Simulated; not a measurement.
# Hf3Zn: from a guess to a relaxed structure, part 2 of 2

Aim: relax a trial structure of Hf3Zn and see where it ends.

DFT PBE, scalar-relativistic, plane waves, PAW. The steps go on from the part before.

## Step 3: Relaxation on the finer mesh

input.yaml reads:

```yaml
crystal:
  lattice:
    - [0.0, 3.39450158, 3.39450158]
    - [3.39450158, 0.0, 3.39450158]
    - [3.39450158, 3.39450158, 0.0]
  atoms:
    - { symbol: Hf, position: [0.25, 0.25, 0.25] }
    - { symbol: Hf, position: [0.75, 0.75, 0.75] }
    - { symbol: Hf, position: [0.5, 0.5, 0.5] }
    - { symbol: Zn, position: [0.0, 0.0, 0.0] }
basis:
  ecutwfc: 420
kpoints:
  mp_grid: { grid: [12, 12, 12] }
hamiltonian:
  xc: pbe
scf:
  occupations: { method: gaussian, width: 0.1 }
output:
  forces: true
  stress: true
  eigenvalues: true
relax:
  adjacent_minimum: "off"
  f_tol: 0.01
  max_steps: 80
  cell: { stress_tol: 0.05 }
```

Run with:

```bash
dft run input.yaml --threads 1 --pin off --max-ram 2048MiB --backend cpu --events-out ev --progress --plain --runs-dir out
```

Standard output:

```text
Warning: RAYON_NUM_THREADS=1 ignored (pool sized by the plan → 1); use --threads N
Engine: dft, x86_64-unknown-linux-gnu
Pseudopotentials: kind: paw
Pseudopotential: Hf, paw, valence charge 26, recommended cutoff 420 eV (normal), Hf.paw
Pseudopotential: Zn, paw, valence charge 12, recommended cutoff 420 eV (normal), Zn.paw
Functional definition: PBE
  parameter kappa = 0.804
  parameter beta = 0.06672455060314922
  exchange = pbe_x(kappa = kappa, mu = beta*pi^2/3)
  correlation = pbe_c(beta = beta)
Crystal: 4 atoms, lattice volume = 78.227 Å³
Basis set: ecut = 420 eV, 1471 PW (Γ), exchange–correlation on 72×72×72 points (8 copies of the dense FFT grid, shifted against one another)
Bands: 54, of which v1, the nominal top of the filled ones, is band 45 counted from 1 (44 counted from 0)
Symmetry: 48 space group operations
Space group: Fm-3m (ITA 225), of the structure as read, at distance tolerance 4.3e-5 Å
k-points: 72 of 1728
Non-local potential: Hf, projectors of the file, l = 0: 3, l = 1: 2, l = 2: 2, l = 3: 3
Non-local potential: Zn, projectors of the file, l = 0: 2, l = 1: 2, l = 2: 3, l = 3: 1
PAW form: soft (Blöchl's): semilocal exchange-correlation on the pseudo side does not see the compensation charge
PAW one-centre angular grid: Hf, 590 points (default); XC on 64 Gauss nodes
PAW one-centre angular grid: Zn, 590 points (default); XC on 64 Gauss nodes
Initial density: superposition of atomic densities (neutral atoms: chi_scale 0, normalization atom), corrected by the library's trained network
Initial wavefunctions: pseudopotential atomic-orbital guess
Functional: x = pbe(κ = 0.804, μ = 0.2195149727645171), c = pbe(β = 0.06672455060314922)
SCF iter   1: F=—  HF=-50482.622865 eV  |F-HF|=—  |Δ(HF+E_count)|=         —  Δρ=2.60e-3  dr2=2.42e-3  ethr=1.77e-3  ⟨swp⟩=5.7  Hψ=12553  notcnv=0  defer=3
preconditioner: auto → Kerker (q_TF=auto, 2.793 Å⁻¹)  [metal: Δε(μ)=0.008 eV  Ē_g=16.211 eV  σ=0.100 eV  W_gap=0.04  n_scr=26 (ndim 8)  ℏωp=38.5 eV  f_vac=0.000  D(μ)=4.67/eV (n_scr^D=58)]
SCF iter   2: F=—  HF=-50482.623277 eV  |F-HF|=—  |Δ(HF+E_count)|=   4.13e-4  Δρ=1.65e-3  dr2=1.18e-3  ethr=2.68e-6  ⟨swp⟩=2.7  Hψ=7901  notcnv=0  defer=8
SCF iter   3: F=—  HF=-50482.623436 eV  |F-HF|=—  |Δ(HF+E_count)|=   1.58e-4  Δρ=7.30e-4  dr2=2.48e-4  ethr=1.31e-6  ⟨swp⟩=2.0  Hψ=6705  notcnv=0  defer=8
SCF iter   4: F=—  HF=-50482.623314 eV  |F-HF|=—  |Δ(HF+E_count)|=   1.22e-4  Δρ=2.05e-4  dr2=2.55e-5  ethr=2.75e-7  ⟨swp⟩=2.0  Hψ=4466  notcnv=0  defer=8
SCF iter   5: F=—  HF=-50482.623309 eV  |F-HF|=—  |Δ(HF+E_count)|=   5.56e-6  Δρ=7.25e-5  dr2=4.46e-6  ethr=2.84e-8  ⟨swp⟩=2.3  Hψ=6111  notcnv=0  defer=8
SCF iter   6: F=—  HF=-50482.623308 eV  |F-HF|=—  |Δ(HF+E_count)|=   1.29e-7  Δρ=2.76e-5  dr2=8.48e-7  ethr=4.95e-9  ⟨swp⟩=2.1  Hψ=4977  notcnv=0  defer=8
SCF iter   7: F=—  HF=-50482.623308 eV  |F-HF|=—  |Δ(HF+E_count)|=   1.47e-7  Δρ=9.51e-6  dr2=1.62e-7  ethr=9.43e-10  ⟨swp⟩=2.1  Hψ=6991  notcnv=0  defer=8
SCF iter   8: F=-50482.623308 eV  HF=-50482.623308 eV  |F-HF|=8.80e-9  |Δ(HF+E_count)|=   9.52e-8  Δρ=5.07e-6  dr2=2.53e-8  ethr=1.11e-10  ⟨swp⟩=9.6  Hψ=19599  notcnv=0
SCF 1 converged in 8 iterations: F = -50482.623308 eV  dr2 = 2.53e-8
relax step   1: F+E_penalty+E_count = -50482.62330816 eV  Δ(F+E_penalty+E_count) = +0.000e0 eV  max|allowed force component| = 1.850e-17 eV/Å  Δτ_max = 0.0000 Å  P = +2.668 GPa  Ω = 78.227 Å³  (8 SCF iters, dr2 threshold 1.00e-7 eV, accepted)
Crystal: 4 atoms, lattice volume = 83.208 Å³
Basis set: ecut = 420 eV, 1639 PW (Γ), exchange–correlation on 72×72×72 points (8 copies of the dense FFT grid, shifted against one another)
Initial density: handed on by an earlier stage of this run
Initial wavefunctions: those handed on with the density
iter 1 solved again at ethr=8.45e-5 eV; its pass at ethr=3.10e-3 eV (dr2=7.61e-2 eV) is discarded
SCF iter   1: F=—  HF=-50482.625285 eV  |F-HF|=—  |Δ(HF+E_count)|=         —  Δρ=7.74e-3  dr2=7.69e-2  ethr=8.45e-5  ⟨swp⟩=1.5  Hψ=17073  notcnv=0
preconditioner: auto → Kerker (q_TF=auto, 2.764 Å⁻¹)  [metal: Δε(μ)=0.012 eV  Ē_g=16.186 eV  σ=0.100 eV  W_gap=0.07  n_scr=26 (ndim 8)  ℏωp=37.3 eV  f_vac=0.000  D(μ)=4.78/eV (n_scr^D=58)]
SCF iter   2: F=—  HF=-50482.611997 eV  |F-HF|=—  |Δ(HF+E_count)|=   1.33e-2  Δρ=2.30e-3  dr2=1.07e-2  ethr=8.45e-5  ⟨swp⟩=2.0  Hψ=5064  notcnv=0
SCF iter   3: F=—  HF=-50482.607794 eV  |F-HF|=—  |Δ(HF+E_count)|=   4.20e-3  Δρ=2.08e-3  dr2=7.69e-3  ethr=1.19e-5  ⟨swp⟩=2.0  Hψ=6432  notcnv=0
SCF iter   4: F=—  HF=-50482.605451 eV  |F-HF|=—  |Δ(HF+E_count)|=   2.34e-3  Δρ=6.22e-4  dr2=5.37e-4  ethr=8.55e-6  ⟨swp⟩=2.0  Hψ=4617  notcnv=0
SCF iter   5: F=—  HF=-50482.605478 eV  |F-HF|=—  |Δ(HF+E_count)|=   2.62e-5  Δρ=5.39e-4  dr2=1.05e-4  ethr=5.97e-7  ⟨swp⟩=2.0  Hψ=4575  notcnv=0
SCF iter   6: F=—  HF=-50482.605477 eV  |F-HF|=—  |Δ(HF+E_count)|=   1.11e-6  Δρ=1.30e-4  dr2=9.37e-6  ethr=1.16e-7  ⟨swp⟩=2.0  Hψ=6081  notcnv=0
SCF iter   7: F=—  HF=-50482.605471 eV  |F-HF|=—  |Δ(HF+E_count)|=   5.36e-6  Δρ=5.06e-5  dr2=2.54e-6  ethr=1.04e-8  ⟨swp⟩=2.0  Hψ=6982  notcnv=0
SCF iter   8: F=—  HF=-50482.605470 eV  |F-HF|=—  |Δ(HF+E_count)|=   1.33e-6  Δρ=2.51e-5  dr2=4.23e-7  ethr=2.82e-9  ⟨swp⟩=2.0  Hψ=6810  notcnv=0
SCF iter   9: F=-50482.605470 eV  HF=-50482.605470 eV  |F-HF|=1.76e-7  |Δ(HF+E_count)|=   4.54e-8  Δρ=8.85e-6  dr2=4.70e-8  ethr=4.44e-10  ⟨swp⟩=8.8  Hψ=16495  notcnv=0
SCF 2 converged in 9 iterations: F = -50482.605470 eV  dr2 = 4.70e-8
relax step   2: F+E_penalty+E_count = -50482.60546975 eV  Δ(F+E_penalty+E_count) = +1.784e-2 eV  max|allowed force component| = 1.318e-16 eV/Å  Δτ_max = 0.0000 Å  P = -3.418 GPa  Ω = 83.208 Å³  energy of the carried Pulay correction = -1.467e-3 eV  (9 SCF iters, dr2 threshold 4.00e-7 eV, rejected (line search))
Crystal: 4 atoms, lattice volume = 80.335 Å³
Basis set: ecut = 420 eV, 1591 PW (Γ), exchange–correlation on 72×72×72 points (8 copies of the dense FFT grid, shifted against one another)
iter 1 solved again at ethr=2.54e-5 eV; its pass at ethr=3.10e-3 eV (dr2=2.28e-2 eV) is discarded
SCF iter   1: F=—  HF=-50482.644646 eV  |F-HF|=—  |Δ(HF+E_count)|=         —  Δρ=4.40e-3  dr2=2.31e-2  ethr=2.54e-5  ⟨swp⟩=1.0  Hψ=16544  notcnv=0
preconditioner: auto → Kerker (q_TF=auto, 2.780 Å⁻¹)  [metal: Δε(μ)=0.011 eV  Ē_g=16.136 eV  σ=0.100 eV  W_gap=0.06  n_scr=26 (ndim 8)  ℏωp=38.0 eV  f_vac=0.000  D(μ)=4.87/eV (n_scr^D=58)]
SCF iter   2: F=—  HF=-50482.640704 eV  |F-HF|=—  |Δ(HF+E_count)|=   3.94e-3  Δρ=1.27e-3  dr2=2.91e-3  ethr=2.54e-5  ⟨swp⟩=2.0  Hψ=4628  notcnv=0
SCF iter   3: F=—  HF=-50482.639570 eV  |F-HF|=—  |Δ(HF+E_count)|=   1.13e-3  Δρ=1.16e-3  dr2=2.24e-3  ethr=3.23e-6  ⟨swp⟩=2.0  Hψ=4336  notcnv=0
SCF iter   4: F=—  HF=-50482.638955 eV  |F-HF|=—  |Δ(HF+E_count)|=   6.15e-4  Δρ=3.91e-4  dr2=1.25e-4  ethr=2.49e-6  ⟨swp⟩=2.0  Hψ=4725  notcnv=0
SCF iter   5: F=—  HF=-50482.638988 eV  |F-HF|=—  |Δ(HF+E_count)|=   3.37e-5  Δρ=1.62e-4  dr2=1.18e-5  ethr=1.39e-7  ⟨swp⟩=2.0  Hψ=5373  notcnv=0
SCF iter   6: F=—  HF=-50482.638975 eV  |F-HF|=—  |Δ(HF+E_count)|=   1.32e-5  Δρ=6.38e-5  dr2=4.80e-6  ethr=1.31e-8  ⟨swp⟩=3.0  Hψ=7158  notcnv=0
SCF iter   7: F=—  HF=-50482.638968 eV  |F-HF|=—  |Δ(HF+E_count)|=   7.12e-6  Δρ=1.85e-5  dr2=2.03e-7  ethr=5.34e-9  ⟨swp⟩=3.0  Hψ=7120  notcnv=0
SCF iter   8: F=—  HF=-50482.638968 eV  |F-HF|=—  |Δ(HF+E_count)|=   8.05e-8  Δρ=4.39e-6  dr2=2.03e-8  ethr=2.26e-10  ⟨swp⟩=2.0  Hψ=6927  notcnv=0
SCF iter   9: F=—  HF=-50482.638968 eV  |F-HF|=—  |Δ(HF+E_count)|=   1.55e-9  Δρ=2.11e-6  dr2=3.45e-9  ethr=2.25e-11  ⟨swp⟩=2.3  Hψ=6611  notcnv=0
SCF iter  10: F=—  HF=-50482.638968 eV  |F-HF|=—  |Δ(HF+E_count)|=   8.08e-9  Δρ=8.93e-7  dr2=3.91e-10  ethr=3.83e-12  ⟨swp⟩=2.8  Hψ=7126  notcnv=0
SCF iter  11: F=—  HF=-50482.638968 eV  |F-HF|=—  |Δ(HF+E_count)|=  1.75e-10  Δρ=3.73e-7  dr2=6.68e-11  ethr=1.00e-12  ⟨swp⟩=3.0  Hψ=7202  notcnv=0
SCF iter  12: F=-50482.638968 eV  HF=-50482.638968 eV  |F-HF|=7.28e-12  |Δ(HF+E_count)|=  5.09e-11  Δρ=8.32e-8  dr2=3.67e-12  ethr=1.00e-12  ⟨swp⟩=7.6  Hψ=16993  notcnv=0
SCF 3 converged in 12 iterations: F = -50482.638968 eV  dr2 = 3.67e-12
relax step   3: F+E_penalty+E_count = -50482.63896805 eV  Δ(F+E_penalty+E_count) = -1.566e-2 eV  max|allowed force component| = 2.452e-16 eV/Å  Δτ_max = 0.0000 Å  P = -0.132 GPa  Ω = 80.335 Å³  energy of the carried Pulay correction = -6.323e-4 eV  (12 SCF iters, accepted)
Crystal: 4 atoms, lattice volume = 80.233 Å³
iter 1 solved again at ethr=3.59e-8 eV; its pass at ethr=3.10e-3 eV (dr2=3.23e-5 eV) is discarded
SCF iter   1: F=—  HF=-50482.639056 eV  |F-HF|=—  |Δ(HF+E_count)|=         —  Δρ=1.63e-4  dr2=3.19e-5  ethr=3.59e-8  ⟨swp⟩=2.0  Hψ=15887  notcnv=0
preconditioner: auto → Kerker (q_TF=auto, 2.781 Å⁻¹)  [metal: Δε(μ)=0.001 eV  Ē_g=16.169 eV  σ=0.100 eV  W_gap=0.00  n_scr=26 (ndim 8)  ℏωp=38.0 eV  f_vac=0.000  D(μ)=4.83/eV (n_scr^D=58)]
SCF iter   2: F=—  HF=-50482.639044 eV  |F-HF|=—  |Δ(HF+E_count)|=   1.19e-5  Δρ=4.75e-5  dr2=4.23e-6  ethr=3.55e-8  ⟨swp⟩=2.0  Hψ=4610  notcnv=0
SCF iter   3: F=—  HF=-50482.639042 eV  |F-HF|=—  |Δ(HF+E_count)|=   1.57e-6  Δρ=4.30e-5  dr2=3.08e-6  ethr=4.70e-9  ⟨swp⟩=2.0  Hψ=4402  notcnv=0
SCF iter   4: F=—  HF=-50482.639042 eV  |F-HF|=—  |Δ(HF+E_count)|=   8.31e-7  Δρ=1.48e-5  dr2=1.69e-7  ethr=3.43e-9  ⟨swp⟩=2.0  Hψ=4725  notcnv=0
SCF iter   5: F=-50482.639042 eV  HF=-50482.639042 eV  |F-HF|=2.04e-8  |Δ(HF+E_count)|=   3.33e-8  Δρ=5.05e-6  dr2=1.18e-8  ethr=4.83e-11  ⟨swp⟩=5.1  Hψ=16112  notcnv=0
SCF 4 converged in 5 iterations: F = -50482.639042 eV  dr2 = 1.18e-8
relax step   4: F+E_penalty+E_count = -50482.63904167 eV  Δ(F+E_penalty+E_count) = -7.362e-5 eV  max|allowed force component| = 2.405e-16 eV/Å  Δτ_max = 0.0000 Å  P = -0.005 GPa  Ω = 80.233 Å³  energy of the carried Pulay correction = -6.022e-4 eV  (5 SCF iters, dr2 threshold 4.35e-8 eV, accepted)
Initial wavefunctions: pseudopotential atomic-orbital guess (no wavefunctions were taken with the density)
iter 1 solved again at ethr=5.03e-8 eV; its pass at ethr=3.10e-3 eV (dr2=4.53e-5 eV) is discarded
SCF iter   1: F=—  HF=-50482.639495 eV  |F-HF|=—  |Δ(HF+E_count)|=         —  Δρ=2.67e-4  dr2=1.37e-6  ethr=5.03e-8  ⟨swp⟩=4.1  Hψ=25591  notcnv=0
preconditioner: auto → Kerker (q_TF=auto, 2.781 Å⁻¹)  [metal: Δε(μ)=0.001 eV  Ē_g=16.171 eV  σ=0.100 eV  W_gap=0.01  n_scr=26 (ndim 8)  ℏωp=38.0 eV  f_vac=0.000  D(μ)=4.83/eV (n_scr^D=58)]
SCF iter   2: F=—  HF=-50482.639595 eV  |F-HF|=—  |Δ(HF+E_count)|=   1.01e-4  Δρ=1.41e-4  dr2=9.48e-7  ethr=1.52e-9  ⟨swp⟩=2.1  Hψ=7011  notcnv=0
SCF iter   3: F=—  HF=-50482.639625 eV  |F-HF|=—  |Δ(HF+E_count)|=   3.00e-5  Δρ=6.35e-5  dr2=1.13e-7  ethr=1.05e-9  ⟨swp⟩=2.9  Hψ=6754  notcnv=0
SCF iter   4: F=—  HF=-50482.639634 eV  |F-HF|=—  |Δ(HF+E_count)|=   8.17e-6  Δρ=4.53e-6  dr2=1.46e-8  ethr=1.25e-10  ⟨swp⟩=2.1  Hψ=4872  notcnv=0
SCF iter   5: F=—  HF=-50482.639634 eV  |F-HF|=—  |Δ(HF+E_count)|=   3.34e-9  Δρ=2.43e-6  dr2=8.67e-10  ethr=1.62e-11  ⟨swp⟩=2.0  Hψ=6310  notcnv=0
SCF iter   6: F=—  HF=-50482.639634 eV  |F-HF|=—  |Δ(HF+E_count)|=   6.72e-9  Δρ=1.14e-6  dr2=1.94e-10  ethr=1.00e-12  ⟨swp⟩=3.1  Hψ=8049  notcnv=0
SCF iter   7: F=—  HF=-50482.639634 eV  |F-HF|=—  |Δ(HF+E_count)|=   1.24e-9  Δρ=1.71e-7  dr2=2.42e-11  ethr=1.00e-12  ⟨swp⟩=5.7  Hψ=20961  notcnv=0
SCF iter   8: F=-50482.639634 eV  HF=-50482.639634 eV  |F-HF|=1.46e-11  |Δ(HF+E_count)|=  7.28e-12  Δρ=6.70e-8  dr2=3.90e-12  ethr=1.00e-12  ⟨swp⟩=5.8  Hψ=15662  notcnv=0
SCF 5 converged in 8 iterations: F = -50482.639634 eV  dr2 = 3.90e-12
relax step   5: F+E_penalty+E_count = -50482.63963354 eV  Δ(F+E_penalty+E_count) = -5.919e-4 eV  max|allowed force component| = 1.688e-16 eV/Å  Δτ_max = 0.0000 Å  P = -0.005 GPa  Ω = 80.233 Å³  stress off target by 4.60e-3 GPa  SCF on the basis re-selected at this cell (its energy is not comparable with the rows above)  (8 SCF iters)
basis re-selected at this cell: Δ(F+E_penalty+E_count) = -5.919e-4 eV, ΔP = +0.000 GPa vs the last step (what re-selecting the basis moved, of the pressure what is left beyond the Pulay correction that the steps carried, after the strain that the cell walked since its last selection, with what the two solves' SCF thresholds leave and, on support functions, any second-order correction that the steps lacked; it is no measure of the basis error at this ecutwfc). This SCF's stress stands 4.60e-3 GPa from its target on what of the cell is left free (relax.cell.stress_tol is 5.00e-2 GPa) and its largest allowed force component is 1.69e-16 eV/Å (relax.f_tol is 1.00e-2 eV/Å): within both
SCF converged after 8 iterations
Free energy (F): -50482.639634 eV
Harris-Foulkes:  -50482.639634 eV  (|F-HF|=1.46e-11)
Internal energy: -50482.615477 eV  (E = F + TS)
E sigma→0 (E₀):  -50482.627555 eV
Entropy (-TS):   -0.024157 eV (-6.039 meV/atom)
Fermi energy:    18.499465 eV
--- Per-component energies (eV) ---
  E_band       = 164.869000
  E_kinetic    = 1409.128084
  E_local      = -16960.225509  (includes V_loc(G=0)·N_el)
  E_nonlocal   = -3124.598202
  E_hartree    = 7909.036118
  E_xc         = -1039.830322
  E_vxc        = -853.716514  (∫ρ·V_xc dr)
  E_paw        = -22606.770145  (= ΣΔE_a)
  E_vpaw       = 3876.209141  (= ΣTr[D̂ρ^β])
  E_aug_tail   = -0.000349  (compensation charges beyond the density's cutoff)
  E_ewald      = -16069.355150
  E_smearing   = -0.024157  (= −TS)
  E_closure    = 0.000000  (closes the sum)
  Σ components = -50482.639634   (vs F -50482.639634, Δ=0.00e0)
--- Forces (eV/Å), atoms counted from 1 ---
  atom   1  Hf     0.00000000     0.00000000     0.00000000
  atom   2  Hf    -0.00000000    -0.00000000    -0.00000000
  atom   3  Hf     0.00000000    -0.00000000    -0.00000000
  atom   4  Zn     0.00000000    -0.00000000     0.00000000
  max |Σ_I F_I| component: 6.48e-17 eV/Å
--- Stress (GPa, compression-positive) ---
       -0.004603      -0.000000       0.000000
       -0.000000      -0.004603      -0.000000
        0.000000      -0.000000      -0.004603
  P = ⅓ Tr σ = -0.0046 GPa (-0.046 kbar)
--- Band table (eV; the first three rows and the last of 72) ---
  k-point 0: bands = ["-43.2230", "-43.1904", "-42.8077", "-11.9923", "-11.9923", "-11.9923", "-11.9746", "-11.9746", "-11.9746", "-11.3822", "-11.3822", "-11.3822", "6.7915", "6.8004", "6.8027", "6.8027", "6.8027", "6.8123", "6.8123", "6.8123", "6.8224", "6.8224", "6.8224", "6.8228", "6.8228", "6.8228", "7.1784", "7.1784", "7.1784", "7.1875", "7.1875", "7.1875", "7.1903", "10.6327", "11.6201", "11.6201", "11.6489", "11.6489", "11.6489", "16.6906", "16.6906", "16.8725", "16.8725", "16.8725", "18.7177", "18.7177", "18.7177", "21.0704", "22.6083", "22.6083", "22.6083", "23.4749", "23.4749", "24.0860"]
  k-point 1: bands = ["-43.2221", "-43.1908", "-42.8083", "-12.0345", "-12.0144", "-12.0144", "-11.9547", "-11.9547", "-11.9262", "-11.3895", "-11.3799", "-11.3799", "6.7919", "6.8003", "6.8029", "6.8029", "6.8030", "6.8124", "6.8124", "6.8124", "6.8218", "6.8218", "6.8220", "6.8225", "6.8227", "6.8227", "7.1782", "7.1784", "7.1784", "7.1871", "7.1871", "7.1875", "7.1901", "10.7277", "11.6249", "11.6249", "11.6454", "11.6487", "11.6487", "16.5626", "16.5626", "16.6990", "17.0865", "17.0865", "18.6239", "18.6907", "18.6907", "21.3495", "22.1998", "22.4093", "22.4093", "23.4252", "23.4252", "24.0952"]
  k-point 2: bands = ["-43.2196", "-43.1919", "-42.8098", "-12.0690", "-12.0430", "-12.0430", "-11.9323", "-11.9323", "-11.8772", "-11.4069", "-11.3735", "-11.3735", "6.7931", "6.8001", "6.8036", "6.8036", "6.8040", "6.8127", "6.8128", "6.8128", "6.8204", "6.8204", "6.8208", "6.8216", "6.8221", "6.8221", "7.1778", "7.1785", "7.1785", "7.1860", "7.1860", "7.1875", "7.1895", "11.0042", "11.6377", "11.6377", "11.6390", "11.6485", "11.6485", "16.2933", "16.4649", "16.4649", "17.4246", "17.4246", "18.3204", "18.6259", "18.6259", "21.4942", "21.9462", "21.9462", "22.0167", "23.3323", "23.3323", "23.9543"]
  k-point 71: bands = ["-43.2012", "-43.2012", "-42.8192", "-12.2433", "-12.0607", "-12.0607", "-12.0067", "-11.7820", "-11.7803", "-11.4005", "-11.4005", "-11.3222", "6.7968", "6.7998", "6.8001", "6.8001", "6.8056", "6.8060", "6.8063", "6.8063", "6.8185", "6.8192", "6.8222", "6.8222", "6.8310", "6.8328", "7.1766", "7.1779", "7.1779", "7.1814", "7.1814", "7.1840", "7.1859", "11.5947", "11.5947", "11.6329", "11.6535", "11.6992", "13.6487", "15.1574", "15.1574", "15.9733", "17.6118", "18.2604", "18.2604", "18.5702", "19.6700", "19.6700", "19.9855", "21.5344", "21.9600", "22.3007", "22.4814", "22.4814"]
--- Relaxed structure (4 steps of the walk, 3 accepted, 1 SCFs on fresh bases) ---
  F+E_penalty+E_count = -50482.63963354 eV   max|allowed force component| = 1.688e-16 eV/Å   (the final SCF, on the basis selected at the relaxed cell)
  cell:  # Å, volume = 80.2335 Å³
    - [3.8215290246716924e-34, 3.4232752931262804, 3.4232752931262804]
    - [3.4232752931262804, 4.1678550925325646e-34, 3.4232752931262804]
    - [3.4232752931262804, 3.4232752931262804, -2.201359948586923e-34]
  atoms:
    - { symbol: Hf, position: [0.25, 0.25, 0.25] }
    - { symbol: Hf, position: [0.75, 0.75, 0.75] }
    - { symbol: Hf, position: [0.5, 0.5, 0.5] }
    - { symbol: Zn, position: [-4.127820338737822e-36, -2.3649547846773064e-35, 2.123934402482548e-35] }
```

It took 51 s on 1 thread of Intel Xeon 6975P-C (Granite Rapids), shared host; peak memory 0.6 GiB.

Step by step:

| step | E - E(step 1) (eV/cell) | largest force component (eV/Å) | pressure (GPa) | volume (Å³) |
| --- | --- | --- | --- | --- |
| 1 | 0.0000 | 0.0000 | 2.67 | 78.23 |
| 2 | 0.0178 | 0.0000 | -3.42 | 83.21 |
| 3 | -0.0157 | 0.0000 | -0.13 | 80.34 |
| 4 | -0.0157 | 0.0000 | 0.00 | 80.23 |
| 5 | -0.0163 | 0.0000 | 0.00 | 80.23 |

Step 1 is the start. Step 5 repeats the geometry before it on a plane-wave basis chosen anew for that cell, so its energy need not be comparable with the rows above. Step 2 was tried and not accepted.

Lengths and angles in the start's conventional setting:

|  | before | after | change |
| --- | --- | --- | --- |
| a (Å) | 6.789 | 6.847 | +0.8 % |
| b (Å) | 6.789 | 6.847 | +0.8 % |
| c (Å) | 6.789 | 6.847 | +0.8 % |
| volume (Å³/atom) | 19.56 | 20.06 | +2.6 % |
| shortest distance (Å) | 2.940 | 2.965 | +0.8 % |
| space group (0.01 Å) | Fm-3m | Fm-3m | same |

The run keeps the 48 symmetry operations of the start, so it could not have lowered the symmetry.

## Step 4: What came out

The summary covers parts 1 to 2. Changes of volume or cell count from the first structure of part 1.

| quantity | value |
| --- | --- |
| symmetry at the end (tolerance 0.05 Å) | space group Fm-3m (No. 225) |
| conventional cell | a = 6.847 Å, b = 6.847 Å, c = 6.847 Å, α = 90.00°, β = 90.00°, γ = 90.00° |
| volume | 20.06 Å³/atom |
| energy over the elements | +0.12 eV/atom |
| gap on the mesh | none (metal) |

The space group Fm-3m (No. 225) is kept, and the volume per atom grows by 2.6 % from the first guess. The formation energy is positive, so the separate elements lie lower. No finished test with a distortion of lower symmetry is shown, so the end may be a saddle point. Spin-orbit coupling is left out for Hf.
